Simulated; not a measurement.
# Pt2C: a trial structure relaxed, part 2 of 2

The task: take a trial cell of Pt2C to zero force and stress.

DFT PBE, scalar-relativistic, plane waves, PAW.

## 4. Final relaxation

The end of the coarse run is made exact in the group found at a tolerance of 0.06 Å and reduced to its primitive cell.

Input file input.yaml:

```yaml
crystal:
  lattice:
    - [2.8560975991, 0.0, 0.0]
    - [-1.4280487995, 2.4734530765, 0.0]
    - [0.0, 0.0, 6.4313046332]
  atoms:
    - { symbol: Pt, position: [0.0, 0.0, 0.2151625231] }
    - { symbol: Pt, position: [0.0, 0.0, 0.7848374769] }
    - { symbol: C, position: [0.0, 0.0, 0.5] }
basis:
  ecutwfc: 420
kpoints:
  mp_grid: { grid: [18, 18, 8] }
hamiltonian:
  xc: pbe
scf:
  occupations: { method: gaussian, width: 0.1 }
output:
  forces: true
  stress: true
  eigenvalues: true
relax:
  adjacent_minimum: "off"
  f_tol: 0.01
  max_steps: 80
  cell: { stress_tol: 0.05 }
```

The run is started by

```sh
$ dft run input.yaml --threads 1 --pin off --max-ram 2560MiB --backend cpu --events-out ev --progress --plain --runs-dir out
```

What it wrote:

```text
Warning: RAYON_NUM_THREADS=1 ignored (pool sized by the plan → 1); use --threads N
Engine: dft, aarch64-unknown-linux-gnu
Pseudopotentials: kind: paw
Pseudopotential: Pt, paw, valence charge 18, recommended cutoff 420 eV (normal), Pt.paw
Pseudopotential: C, paw, valence charge 4, recommended cutoff 420 eV (normal), C.paw
Functional definition: PBE
  parameter kappa = 0.804
  parameter beta = 0.06672455060314922
  exchange = pbe_x(kappa = kappa, mu = beta*pi^2/3)
  correlation = pbe_c(beta = beta)
Crystal: 3 atoms, lattice volume = 45.433 Å³
Basis set: ecut = 420 eV, 897 PW (Γ), exchange–correlation on 40×40×90 points (8 copies of the dense FFT grid, shifted against one another)
Bands: 24, of which v1, the nominal top of the filled ones, is band 20 counted from 1 (19 counted from 0)
Symmetry: 24 space group operations
Space group: P6/mmm (ITA 191), of the structure as read, at distance tolerance 3.6e-5 Å
k-points: 185 of 2592
Non-local potential: Pt, projectors of the file, l = 0: 3, l = 1: 2, l = 2: 2, l = 3: 1
Non-local potential: C, projectors of the file, l = 0: 2, l = 1: 2, l = 2: 1
PAW form: soft (Blöchl's): semilocal exchange-correlation on the pseudo side does not see the compensation charge
PAW one-centre angular grid: Pt, 590 points (default); XC on 64 Gauss nodes
PAW one-centre angular grid: C, 110 points (default); XC on 64 Gauss nodes
Initial density: superposition of atomic densities (neutral atoms: chi_scale 0, normalization atom), corrected by the library's trained network
Initial wavefunctions: pseudopotential atomic-orbital guess
Functional: x = pbe(κ = 0.804, μ = 0.2195149727645171), c = pbe(β = 0.06672455060314922)
SCF iter   1: F=—  HF=-25294.382262 eV  |F-HF|=—  |Δ(HF+E_count)|=         —  Δρ=9.89e-3  dr2=5.60e-2  ethr=1.77e-3  ⟨swp⟩=5.1  Hψ=17810  notcnv=0
preconditioner: auto → Kerker (q_TF=auto, 2.671 Å⁻¹)  [metal: Δε(μ)=0.035 eV  Ē_g=7.308 eV  σ=0.100 eV  W_gap=0.19  n_scr=10 (ndim 8)  ℏωp=27.0 eV  f_vac=0.000  D(μ)=1.37/eV (n_scr^D=4)]
SCF iter   2: F=—  HF=-25294.377615 eV  |F-HF|=—  |Δ(HF+E_count)|=   4.65e-3  Δρ=5.24e-3  dr2=2.33e-2  ethr=1.40e-4  ⟨swp⟩=1.0  Hψ=5920  notcnv=0
SCF iter   3: F=—  HF=-25294.375045 eV  |F-HF|=—  |Δ(HF+E_count)|=   2.57e-3  Δρ=8.22e-4  dr2=5.60e-4  ethr=5.83e-5  ⟨swp⟩=2.3  Hψ=6055  notcnv=0
SCF iter   4: F=—  HF=-25294.374942 eV  |F-HF|=—  |Δ(HF+E_count)|=   1.04e-4  Δρ=2.14e-4  dr2=8.52e-5  ethr=1.40e-6  ⟨swp⟩=1.5  Hψ=5146  notcnv=0
SCF iter   5: F=—  HF=-25294.374953 eV  |F-HF|=—  |Δ(HF+E_count)|=   1.15e-5  Δρ=9.14e-5  dr2=4.71e-6  ethr=2.13e-7  ⟨swp⟩=2.4  Hψ=6150  notcnv=0
SCF iter   6: F=—  HF=-25294.374955 eV  |F-HF|=—  |Δ(HF+E_count)|=   1.60e-6  Δρ=2.09e-5  dr2=1.58e-7  ethr=1.18e-8  ⟨swp⟩=2.0  Hψ=6462  notcnv=0
SCF iter   7: F=-25294.374955 eV  HF=-25294.374955 eV  |F-HF|=1.45e-9  |Δ(HF+E_count)|=   7.23e-8  Δρ=3.27e-6  dr2=3.08e-9  ethr=2.50e-10  ⟨swp⟩=4.4  Hψ=15010  notcnv=0
SCF 1 converged in 7 iterations: F = -25294.374955 eV  dr2 = 3.08e-9
relax step   1: F+E_penalty+E_count = -25294.37495479 eV  Δ(F+E_penalty+E_count) = +0.000e0 eV  max|allowed force component| = 8.562e-2 eV/Å  Δτ_max = 0.0000 Å  P = -0.626 GPa  Ω = 45.433 Å³  (7 SCF iters, dr2 threshold 1.00e-7 eV, accepted)
Crystal: 3 atoms, lattice volume = 45.134 Å³
Initial density: handed on by an earlier stage of this run
Initial wavefunctions: those handed on with the density
iter 1 solved again at ethr=2.92e-6 eV; its pass at ethr=3.10e-3 eV (dr2=1.17e-3 eV) is discarded
SCF iter   1: F=—  HF=-25294.375312 eV  |F-HF|=—  |Δ(HF+E_count)|=         —  Δρ=1.25e-3  dr2=1.12e-3  ethr=2.92e-6  ⟨swp⟩=2.4  Hψ=20689  notcnv=0
preconditioner: auto → Kerker (q_TF=auto, 2.674 Å⁻¹)  [metal: Δε(μ)=0.019 eV  Ē_g=7.349 eV  σ=0.100 eV  W_gap=0.10  n_scr=10 (ndim 8)  ℏωp=27.1 eV  f_vac=0.000  D(μ)=1.41/eV (n_scr^D=4)]
SCF iter   2: F=—  HF=-25294.375202 eV  |F-HF|=—  |Δ(HF+E_count)|=   1.10e-4  Δρ=6.28e-4  dr2=2.87e-4  ethr=2.81e-6  ⟨swp⟩=1.0  Hψ=4440  notcnv=0
SCF iter   3: F=—  HF=-25294.375185 eV  |F-HF|=—  |Δ(HF+E_count)|=   1.63e-5  Δρ=9.62e-5  dr2=5.19e-6  ethr=7.17e-7  ⟨swp⟩=1.0  Hψ=4442  notcnv=0
SCF iter   4: F=—  HF=-25294.375184 eV  |F-HF|=—  |Δ(HF+E_count)|=   1.32e-6  Δρ=2.36e-5  dr2=3.18e-7  ethr=1.30e-8  ⟨swp⟩=1.1  Hψ=4474  notcnv=0
iter 5 did not close the SCF: its close was put off for the readings that it lacked (scf_convergence_deferred on its scf_iter line)
SCF iter   5: F=-25294.375184 eV  HF=-25294.375184 eV  |F-HF|=1.00e-7  |Δ(HF+E_count)|=   1.53e-8  Δρ=8.27e-6  dr2=1.21e-7  ethr=7.96e-10  ⟨swp⟩=2.0  Hψ=6371  notcnv=0
SCF iter   6: F=-25294.375184 eV  HF=-25294.375184 eV  |F-HF|=6.02e-9  |Δ(HF+E_count)|=   1.02e-8  Δρ=2.33e-6  dr2=8.25e-9  ethr=3.03e-10  ⟨swp⟩=2.0  Hψ=13364  notcnv=0
SCF 2 converged in 6 iterations: F = -25294.375184 eV  dr2 = 8.25e-9
relax step   2: F+E_penalty+E_count = -25294.37518409 eV  Δ(F+E_penalty+E_count) = -2.293e-4 eV  max|allowed force component| = 6.280e-3 eV/Å  Δτ_max = 0.0013 Å  P = +0.486 GPa  Ω = 45.134 Å³  energy of the carried Pulay correction = +2.985e-4 eV  (6 SCF iters, dr2 threshold 3.00e-7 eV, rejected (line search))
Crystal: 3 atoms, lattice volume = 45.309 Å³
iter 1 solved again at ethr=4.50e-7 eV; its pass at ethr=3.10e-3 eV (dr2=1.80e-4 eV) is discarded
SCF iter   1: F=—  HF=-25294.375414 eV  |F-HF|=—  |Δ(HF+E_count)|=         —  Δρ=5.31e-4  dr2=1.67e-4  ethr=4.50e-7  ⟨swp⟩=2.3  Hψ=20607  notcnv=0
preconditioner: auto → Kerker (q_TF=auto, 2.672 Å⁻¹)  [metal: Δε(μ)=0.020 eV  Ē_g=7.336 eV  σ=0.100 eV  W_gap=0.11  n_scr=10 (ndim 8)  ℏωp=27.0 eV  f_vac=0.000  D(μ)=1.38/eV (n_scr^D=4)]
SCF iter   2: F=—  HF=-25294.375398 eV  |F-HF|=—  |Δ(HF+E_count)|=   1.61e-5  Δρ=2.71e-4  dr2=4.01e-5  ethr=4.18e-7  ⟨swp⟩=1.0  Hψ=4440  notcnv=0
SCF iter   3: F=—  HF=-25294.375420 eV  |F-HF|=—  |Δ(HF+E_count)|=   2.22e-5  Δρ=4.67e-5  dr2=1.20e-6  ethr=1.00e-7  ⟨swp⟩=1.0  Hψ=4440  notcnv=0
SCF iter   4: F=—  HF=-25294.375414 eV  |F-HF|=—  |Δ(HF+E_count)|=   6.07e-6  Δρ=1.40e-5  dr2=2.22e-7  ethr=2.99e-9  ⟨swp⟩=1.1  Hψ=4457  notcnv=0
SCF iter   5: F=—  HF=-25294.375414 eV  |F-HF|=—  |Δ(HF+E_count)|=   3.31e-8  Δρ=5.97e-6  dr2=3.71e-8  ethr=5.55e-10  ⟨swp⟩=2.0  Hψ=6548  notcnv=0
SCF iter   6: F=—  HF=-25294.375414 eV  |F-HF|=—  |Δ(HF+E_count)|=   2.08e-9  Δρ=1.26e-6  dr2=1.08e-9  ethr=9.28e-11  ⟨swp⟩=1.1  Hψ=4464  notcnv=0
SCF iter   7: F=—  HF=-25294.375414 eV  |F-HF|=—  |Δ(HF+E_count)|=  7.28e-11  Δρ=3.12e-7  dr2=3.66e-11  ethr=2.70e-12  ⟨swp⟩=2.0  Hψ=6447  notcnv=0
SCF iter   8: F=-25294.375414 eV  HF=-25294.375414 eV  |F-HF|=1.09e-11  |Δ(HF+E_count)|=  1.82e-11  Δρ=1.00e-7  dr2=4.63e-12  ethr=1.00e-12  ⟨swp⟩=5.0  Hψ=18434  notcnv=0
SCF 3 converged in 8 iterations: F = -25294.375414 eV  dr2 = 4.63e-12
relax step   3: F+E_penalty+E_count = -25294.37541426 eV  Δ(F+E_penalty+E_count) = -4.595e-4 eV  max|allowed force component| = 2.423e-2 eV/Å  Δτ_max = 0.0012 Å  P = -0.050 GPa  Ω = 45.309 Å³  energy of the carried Pulay correction = +1.236e-4 eV  (8 SCF iters, accepted)
Crystal: 3 atoms, lattice volume = 45.331 Å³
iter 1 solved again at ethr=8.26e-8 eV; its pass at ethr=3.10e-3 eV (dr2=3.31e-5 eV) is discarded
SCF iter   1: F=—  HF=-25294.375394 eV  |F-HF|=—  |Δ(HF+E_count)|=         —  Δρ=2.60e-4  dr2=3.38e-5  ethr=8.26e-8  ⟨swp⟩=2.4  Hψ=19194  notcnv=0
SCF iter   2: F=—  HF=-25294.375419 eV  |F-HF|=—  |Δ(HF+E_count)|=   2.49e-5  Δρ=1.31e-4  dr2=1.02e-5  ethr=8.26e-8  ⟨swp⟩=1.0  Hψ=4440  notcnv=0
SCF iter   3: F=—  HF=-25294.375417 eV  |F-HF|=—  |Δ(HF+E_count)|=   1.31e-6  Δρ=1.30e-5  dr2=2.34e-7  ethr=2.56e-8  ⟨swp⟩=1.1  Hψ=4474  notcnv=0
iter 4 did not close the SCF: its close was put off for the readings that it lacked (scf_convergence_deferred on its scf_iter line)
SCF iter   4: F=-25294.375417 eV  HF=-25294.375417 eV  |F-HF|=1.42e-8  |Δ(HF+E_count)|=   5.22e-8  Δρ=3.83e-6  dr2=2.04e-8  ethr=5.84e-10  ⟨swp⟩=2.3  Hψ=6102  notcnv=0
iter 5 did not close the SCF: its close was put off for the readings that it lacked (scf_convergence_deferred on its scf_iter line)
SCF iter   5: F=-25294.375417 eV  HF=-25294.375417 eV  |F-HF|=5.60e-10  |Δ(HF+E_count)|=   2.55e-9  Δρ=1.70e-6  dr2=1.66e-9  ethr=5.11e-11  ⟨swp⟩=2.1  Hψ=5860  notcnv=0
SCF iter   6: F=-25294.375417 eV  HF=-25294.375417 eV  |F-HF|=2.18e-11  |Δ(HF+E_count)|=  1.20e-10  Δρ=5.23e-7  dr2=1.06e-10  ethr=4.16e-12  ⟨swp⟩=1.2  Hψ=11783  notcnv=0
SCF 4 converged in 6 iterations: F = -25294.375417 eV  dr2 = 1.06e-10
relax step   4: F+E_penalty+E_count = -25294.37541715 eV  Δ(F+E_penalty+E_count) = -2.889e-6 eV  max|allowed force component| = 2.742e-3 eV/Å  Δτ_max = 0.0010 Å  P = -0.017 GPa  Ω = 45.331 Å³  energy of the carried Pulay correction = +1.021e-4 eV  (6 SCF iters, dr2 threshold 1.56e-7 eV, accepted)
Crystal: 3 atoms, lattice volume = 45.327 Å³
iter 1 solved again at ethr=7.14e-10 eV; its pass at ethr=3.10e-3 eV (dr2=2.86e-7 eV) is discarded
SCF iter   1: F=—  HF=-25294.375395 eV  |F-HF|=—  |Δ(HF+E_count)|=         —  Δρ=3.89e-5  dr2=2.86e-7  ethr=7.14e-10  ⟨swp⟩=3.0  Hψ=21459  notcnv=0
preconditioner: auto → Kerker (q_TF=auto, 2.672 Å⁻¹)  [metal: Δε(μ)=0.019 eV  Ē_g=7.337 eV  σ=0.100 eV  W_gap=0.11  n_scr=10 (ndim 8)  ℏωp=27.0 eV  f_vac=0.000  D(μ)=1.38/eV (n_scr^D=4)]
SCF iter   2: F=—  HF=-25294.375423 eV  |F-HF|=—  |Δ(HF+E_count)|=   2.79e-5  Δρ=1.95e-5  dr2=1.01e-7  ethr=7.14e-10  ⟨swp⟩=1.8  Hψ=5659  notcnv=0
iter 3 did not close the SCF: its close was put off for the readings that it lacked (scf_convergence_deferred on its scf_iter line)
SCF iter   3: F=-25294.375423 eV  HF=-25294.375423 eV  |F-HF|=1.52e-9  |Δ(HF+E_count)|=   1.63e-8  Δρ=1.78e-6  dr2=2.19e-9  ethr=2.52e-10  ⟨swp⟩=2.5  Hψ=7475  notcnv=0
iter 4 did not close the SCF: its close was put off for the readings that it lacked (scf_convergence_deferred on its scf_iter line)
SCF iter   4: F=-25294.375423 eV  HF=-25294.375423 eV  |F-HF|=4.00e-11  |Δ(HF+E_count)|=  4.26e-10  Δρ=4.17e-7  dr2=9.55e-11  ethr=5.47e-12  ⟨swp⟩=2.6  Hψ=7501  notcnv=0
iter 5 did not close the SCF: its close was put off for the readings that it lacked (scf_convergence_deferred on its scf_iter line)
SCF iter   5: F=-25294.375423 eV  HF=-25294.375423 eV  |F-HF|=1.82e-11  |Δ(HF+E_count)|=    0.00e0  Δρ=1.26e-7  dr2=9.62e-12  ethr=1.00e-12  ⟨swp⟩=1.0  Hψ=4440  notcnv=0
SCF iter   6: F=-25294.375423 eV  HF=-25294.375423 eV  |F-HF|=2.91e-11  |Δ(HF+E_count)|=  1.46e-11  Δρ=4.07e-8  dr2=5.65e-13  ethr=1.00e-12  ⟨swp⟩=1.0  Hψ=9620  notcnv=0
SCF 5 converged in 6 iterations: F = -25294.375423 eV  dr2 = 5.65e-13
relax step   5: F+E_penalty+E_count = -25294.37542282 eV  Δ(F+E_penalty+E_count) = -5.663e-6 eV  max|allowed force component| = 1.206e-3 eV/Å  Δτ_max = 0.0002 Å  P = +0.001 GPa  Ω = 45.327 Å³  energy of the carried Pulay correction = +1.062e-4 eV  (6 SCF iters, dr2 threshold 6.37e-9 eV, accepted)
Initial wavefunctions: pseudopotential atomic-orbital guess (no wavefunctions were taken with the density)
iter 1 solved again at ethr=2.44e-7 eV; its pass at ethr=3.10e-3 eV (dr2=9.76e-5 eV) is discarded
SCF iter   1: F=—  HF=-25294.375306 eV  |F-HF|=—  |Δ(HF+E_count)|=         —  Δρ=7.98e-6  dr2=1.06e-8  ethr=2.44e-7  ⟨swp⟩=3.0  Hψ=28112  notcnv=0
eigensolver tolerance schedule: the retry pair's looser diagonalisation over-reported the residual by 9184.66 of it (diagonalisation noise at 2.61 of the residual, at the tolerance the schedule requests for it); recorded, not acted on — ethr = c·dr2/N_el stays at c = 1.0e-1
SCF iter   2: F=—  HF=-25294.375329 eV  |F-HF|=—  |Δ(HF+E_count)|=   2.30e-5  Δρ=3.72e-6  dr2=9.20e-10  ethr=2.66e-11  ⟨swp⟩=3.0  Hψ=9173  notcnv=0
SCF iter   3: F=—  HF=-25294.375329 eV  |F-HF|=—  |Δ(HF+E_count)|=   1.48e-9  Δρ=1.44e-6  dr2=1.44e-10  ethr=2.30e-12  ⟨swp⟩=2.4  Hψ=7237  notcnv=0
iter 4 did not close the SCF: its close was put off for the readings that it lacked (scf_convergence_deferred on its scf_iter line)
SCF iter   4: F=-25294.375329 eV  HF=-25294.375329 eV  |F-HF|=1.46e-11  |Δ(HF+E_count)|=  2.73e-10  Δρ=1.16e-7  dr2=5.52e-12  ethr=1.00e-12  ⟨swp⟩=2.1  Hψ=5433  notcnv=0
iter 5 did not close the SCF: its close was put off for the readings that it lacked (scf_convergence_deferred on its scf_iter line)
SCF iter   5: F=-25294.375329 eV  HF=-25294.375329 eV  |F-HF|=1.46e-11  |Δ(HF+E_count)|=  3.64e-12  Δρ=4.89e-8  dr2=1.11e-12  ethr=1.00e-12  ⟨swp⟩=1.0  Hψ=4440  notcnv=0
iter 6 did not close the SCF: its close was put off for the readings that it lacked (scf_convergence_deferred on its scf_iter line)
SCF iter   6: F=-25294.375329 eV  HF=-25294.375329 eV  |F-HF|=1.09e-11  |Δ(HF+E_count)|=  1.46e-11  Δρ=1.77e-8  dr2=1.34e-13  ethr=1.00e-12  ⟨swp⟩=1.0  Hψ=4440  notcnv=0
iter 7 did not close the SCF: its close was put off for the readings that it lacked (scf_convergence_deferred on its scf_iter line)
SCF iter   7: F=-25294.375329 eV  HF=-25294.375329 eV  |F-HF|=0.00e0  |Δ(HF+E_count)|=  7.28e-12  Δρ=2.09e-9  dr2=1.79e-15  ethr=1.00e-12  ⟨swp⟩=1.0  Hψ=4440  notcnv=0
SCF iter   8: F=-25294.375329 eV  HF=-25294.375329 eV  |F-HF|=0.00e0  |Δ(HF+E_count)|=  7.28e-12  Δρ=7.29e-10  dr2=3.89e-16  ethr=1.00e-12  ⟨swp⟩=2.0  Hψ=11851  notcnv=0
SCF 6 converged in 8 iterations: F = -25294.375329 eV  dr2 = 3.89e-16
relax step   6: F+E_penalty+E_count = -25294.37532853 eV  Δ(F+E_penalty+E_count) = +9.428e-5 eV  max|allowed force component| = 1.216e-3 eV/Å  Δτ_max = 0.0000 Å  P = -0.000 GPa  Ω = 45.327 Å³  stress off target by 1.83e-2 GPa  SCF on the basis re-selected at this cell (its energy is not comparable with the rows above)  (8 SCF iters)
basis re-selected at this cell: Δ(F+E_penalty+E_count) = +9.428e-5 eV, ΔP = -0.002 GPa vs the last step (what re-selecting the basis moved, of the pressure what is left beyond the Pulay correction that the steps carried, after the strain that the cell walked since its last selection, with what the two solves' SCF thresholds leave and, on support functions, any second-order correction that the steps lacked; it is no measure of the basis error at this ecutwfc). This SCF's stress stands 1.83e-2 GPa from its target on what of the cell is left free (relax.cell.stress_tol is 5.00e-2 GPa) and its largest allowed force component is 1.22e-3 eV/Å (relax.f_tol is 1.00e-2 eV/Å): within both
SCF converged after 8 iterations
Free energy (F): -25294.375329 eV
Harris-Foulkes:  -25294.375329 eV  (|F-HF|=0.00e0)
Internal energy: -25294.368429 eV  (E = F + TS)
E sigma→0 (E₀):  -25294.371879 eV
Entropy (-TS):   -0.006900 eV (-2.300 meV/atom)
Fermi energy:    16.403513 eV
--- Per-component energies (eV) ---
  E_band       = -483.244611
  E_kinetic    = 1354.154560
  E_local      = -4018.305700  (includes V_loc(G=0)·N_el)
  E_nonlocal   = 426.171967
  E_hartree    = 1499.224893
  E_xc         = -568.958132
  E_vxc        = -661.530428  (∫ρ·V_xc dr)
  E_paw        = -19005.692087  (= ΣΔE_a)
  E_vpaw       = -582.185205  (= ΣTr[D̂ρ^β])
  E_aug_tail   = 0.000409  (compensation charges beyond the density's cutoff)
  E_ewald      = -4980.964339
  E_smearing   = -0.006900  (= −TS)
  E_closure    = 0.000000  (closes the sum)
  Σ components = -25294.375329   (vs F -25294.375329, Δ=0.00e0)
--- Forces (eV/Å), atoms counted from 1 ---
  atom   1  Pt     0.00000000     0.00000000    -0.00121634
  atom   2  Pt     0.00000000     0.00000000     0.00121634
  atom   3  C      0.00000000     0.00000000     0.00000000
  max |Σ_I F_I| component: 0.00e0 eV/Å
--- Stress (GPa, compression-positive) ---
       -0.009667      -0.000000       0.000000
       -0.000000      -0.009667       0.000000
        0.000000       0.000000       0.018250
  P = ⅓ Tr σ = -0.0004 GPa (-0.004 kbar)
--- Band table (eV; the first three rows and the last of 185) ---
  k-point 0: bands = ["-82.4528", "-82.4471", "-37.1629", "-37.0396", "-36.3446", "-36.3446", "-36.3341", "-36.3341", "3.1157", "9.1254", "9.5609", "9.8050", "12.2309", "13.0718", "13.0718", "13.1214", "13.1214", "13.2587", "13.2587", "14.7772", "14.7772", "19.4874", "19.4874", "24.2926"]
  k-point 1: bands = ["-82.4528", "-82.4471", "-37.1629", "-37.0396", "-36.3446", "-36.3446", "-36.3341", "-36.3341", "3.1490", "8.9251", "9.4662", "9.7853", "12.6771", "13.0751", "13.0751", "13.1646", "13.1646", "13.2552", "13.2552", "14.6971", "14.6971", "19.5467", "19.5467", "23.3748"]
  k-point 2: bands = ["-82.4528", "-82.4471", "-37.1629", "-37.0396", "-36.3443", "-36.3443", "-36.3343", "-36.3343", "3.2338", "8.4196", "9.4104", "9.7726", "13.0836", "13.0836", "13.2463", "13.2463", "13.2885", "13.2885", "13.6223", "14.4883", "14.4883", "19.6869", "19.6869", "22.0032"]
  k-point 184: bands = ["-82.4372", "-82.4314", "-37.1270", "-37.0068", "-36.5242", "-36.5242", "-36.5131", "-36.5131", "5.7216", "9.1404", "10.7252", "10.7252", "11.9350", "11.9350", "12.9329", "12.9329", "13.4452", "13.4452", "16.9101", "17.5428", "17.5428", "18.6122", "20.0397", "22.4747"]
--- Relaxed structure (5 steps of the walk, 4 accepted, 1 SCFs on fresh bases) ---
  F+E_penalty+E_count = -25294.37532853 eV   max|allowed force component| = 1.216e-3 eV/Å   (the final SCF, on the basis selected at the relaxed cell)
  cell:  # Å, volume = 45.3268 Å³
    - [2.8535913233761567, -2.884218155210848e-11, 1.233232371985823e-33]
    - [-1.4267956616631003, 2.471282578077028, 9.539085596205648e-35]
    - [2.7787764229731053e-33, 1.851312333848054e-33, 6.427481385240883]
  atoms:
    - { symbol: Pt, position: [1.0044071844140539e-34, 4.325778769213837e-36, 0.21547732061501498] }
    - { symbol: Pt, position: [-7.937852816591058e-35, 4.325778767115375e-36, 0.784522679384985] }
    - { symbol: C, position: [-2.1062190275494683e-35, -8.651557536328891e-36, 0.49999999999999994] }
```

Run time: 62 s. Hardware: 1 thread of Arm Neoverse V1, shared host; peak memory 0.43 GiB.

The steps of the relaxation:

| step | energy from step 1 (eV/cell) | largest force component (eV/Å) | pressure (GPa) | volume (Å³) |
| --- | --- | --- | --- | --- |
| 1 | 0.0000 | 0.0856 | -0.63 | 45.43 |
| 2 | -0.0002 | 0.0063 | 0.49 | 45.13 |
| 3 | -0.0005 | 0.0242 | -0.05 | 45.31 |
| 4 | -0.0005 | 0.0027 | -0.02 | 45.33 |
| 5 | -0.0005 | 0.0012 | 0.00 | 45.33 |
| 6 | -0.0004 | 0.0012 | 0.00 | 45.33 |

Step 1 is the start. Step 6 repeats the geometry before it on a plane-wave basis chosen anew for that cell, so its energy need not be comparable with the rows above. Step 2 was tried and not accepted.

|  | before | after | change |
| --- | --- | --- | --- |
| a (Å) | 2.856 | 2.854 | -0.1 % |
| b (Å) | 2.856 | 2.854 | -0.1 % |
| c (Å) | 6.431 | 6.427 | -0.1 % |
| volume (Å³/atom) | 15.14 | 15.11 | -0.2 % |
| shortest distance (Å) | 1.832 | 1.829 | -0.2 % |
| space group (0.01 Å) | P6/mmm | P6/mmm | same |

Forces and stress were held to the start's 24 operations: a distortion of lower symmetry was not tested.

## 5. Variant: hubbard.sites [{species: Pt, l: d, u_eff: 2.0}], hubbard.double_counting amf, n_extra_bands 2

input.yaml: that of step 4 with these lines changed.

```diff
@@ -15,8 +15,10 @@
   xc: pbe
+  hubbard: { sites: [{ species: Pt, l: d, u_eff: 2.0 }], double_counting: amf }
 scf:
   occupations: { method: gaussian, width: 0.1 }
+  n_extra_bands: 2
 output:
   forces: true
+  eigenvalues: true
   stress: true
-  eigenvalues: true
 relax:
```

The run is started by

```sh
$ dft run input.yaml --threads 1 --pin off --max-ram 2560MiB --backend cpu --events-out ev --progress --plain --runs-dir out
```

What it wrote (excerpt; [...] marks lines left out):

```text
Warning: RAYON_NUM_THREADS=1 ignored (pool sized by the plan → 1); use --threads N
Pt: projections on atomic orbitals take those of the free atom [Kr 4d10 4f14] 5s2 5p6 5d9 6s1, of charge +0.00 (hamiltonian.pseudopotentials.projection_atoms); the dataset's partial waves leave at most 9.1e-5 of an orbital's norm unspanned inside its sphere
C: projections on atomic orbitals take those of the free atom [He] 2s2 2p2, of charge +0.00 (hamiltonian.pseudopotentials.projection_atoms); the dataset's partial waves leave at most 3.7e-9 of an orbital's norm unspanned inside its sphere
scf.n_extra_bands = 2 over 20 filled bands (N_el = 40.0): the run solves 22 bands
[...]
[... 4 set-up lines as earlier in the session ...]
[...]
        0.001668       0.000000       0.000000
        0.000000       0.001668      -0.000000
        0.000000      -0.000000       0.020406
  P = ⅓ Tr σ = 0.0079 GPa (0.079 kbar)
--- Band table (eV; the first three rows and the last of 185) ---
[... band rows left out ...]
[...]
Occupation matrices written to <dir>
--- Relaxed structure (4 steps of the walk, 4 accepted, 1 SCFs on fresh bases) ---
  F+E_penalty+E_count = -25294.47054963 eV   max|allowed force component| = 1.068e-3 eV/Å   (the final SCF, on the basis selected at the relaxed cell)
  cell:  # Å, volume = 45.4362 Å³
    - [2.857144123144248, -2.8878090805293563e-11, -1.541540464990069e-33]
    - [-1.428572061547115, 2.4743593929307726, 5.482680318739869e-34]
    - [-3.471210625965102e-33, -5.785351043275169e-34, 6.4269774620690505]
  atoms:
    - { symbol: Pt, position: [-5.476283137703266e-36, 4.970011951809594e-35, 0.21557964387840356] }
    - { symbol: Pt, position: [6.884805377545737e-35, -1.5186562001660264e-35, 0.7844203561215964] }
    - { symbol: C, position: [-6.337177063775415e-35, -3.451355751643557e-35, 0.4999999999999999] }
```

It took 68 s on 1 thread of Arm Neoverse V1, shared host; peak memory 0.55 GiB.

```csv
run,ending,energy change,pressure (GPa),gap (eV),force (eV/Å),cycles,time
step 4,converged,0,0.0,0.00,0.00,-,62 s
variant,converged,-31.7 meV/atom (U changed: no physical gain or loss),0.0,0.00,0.00,-,68 s
```

Changing the Hubbard U and band count moves the energy by -31.7 meV/atom, and the final volume goes from 45.33 to 45.44 Å³. The U term adds an energy of its own, so the shift says nothing about which run is better.

## 6. What came out

This closing draws on all 2 parts. Changes of volume or cell count from the first structure of part 1.

| quantity | value |
| --- | --- |
| symmetry at the end (tolerance 0.05 Å) | space group P6/mmm (No. 191) |
| conventional cell | a = 2.854 Å, b = 2.854 Å, c = 6.427 Å, α = 90.00°, β = 90.00°, γ = 120.00° |
| volume | 15.11 Å³/atom |
| energy over the elements | +0.87 eV/atom |
| gap on the mesh | none (metal) |

The space group P6/mmm (No. 191) is kept, and the volume per atom shrinks by 12.4 % from the first guess. With a positive formation energy it can't be a ground state. No finished test with a distortion of lower symmetry is shown, so the end may be a saddle point. The runs treat Pt without spin-orbit coupling. Where forces pass 15 eV/Å atoms stand far too close, the PAW spheres overlap strongly and those numbers are rough.
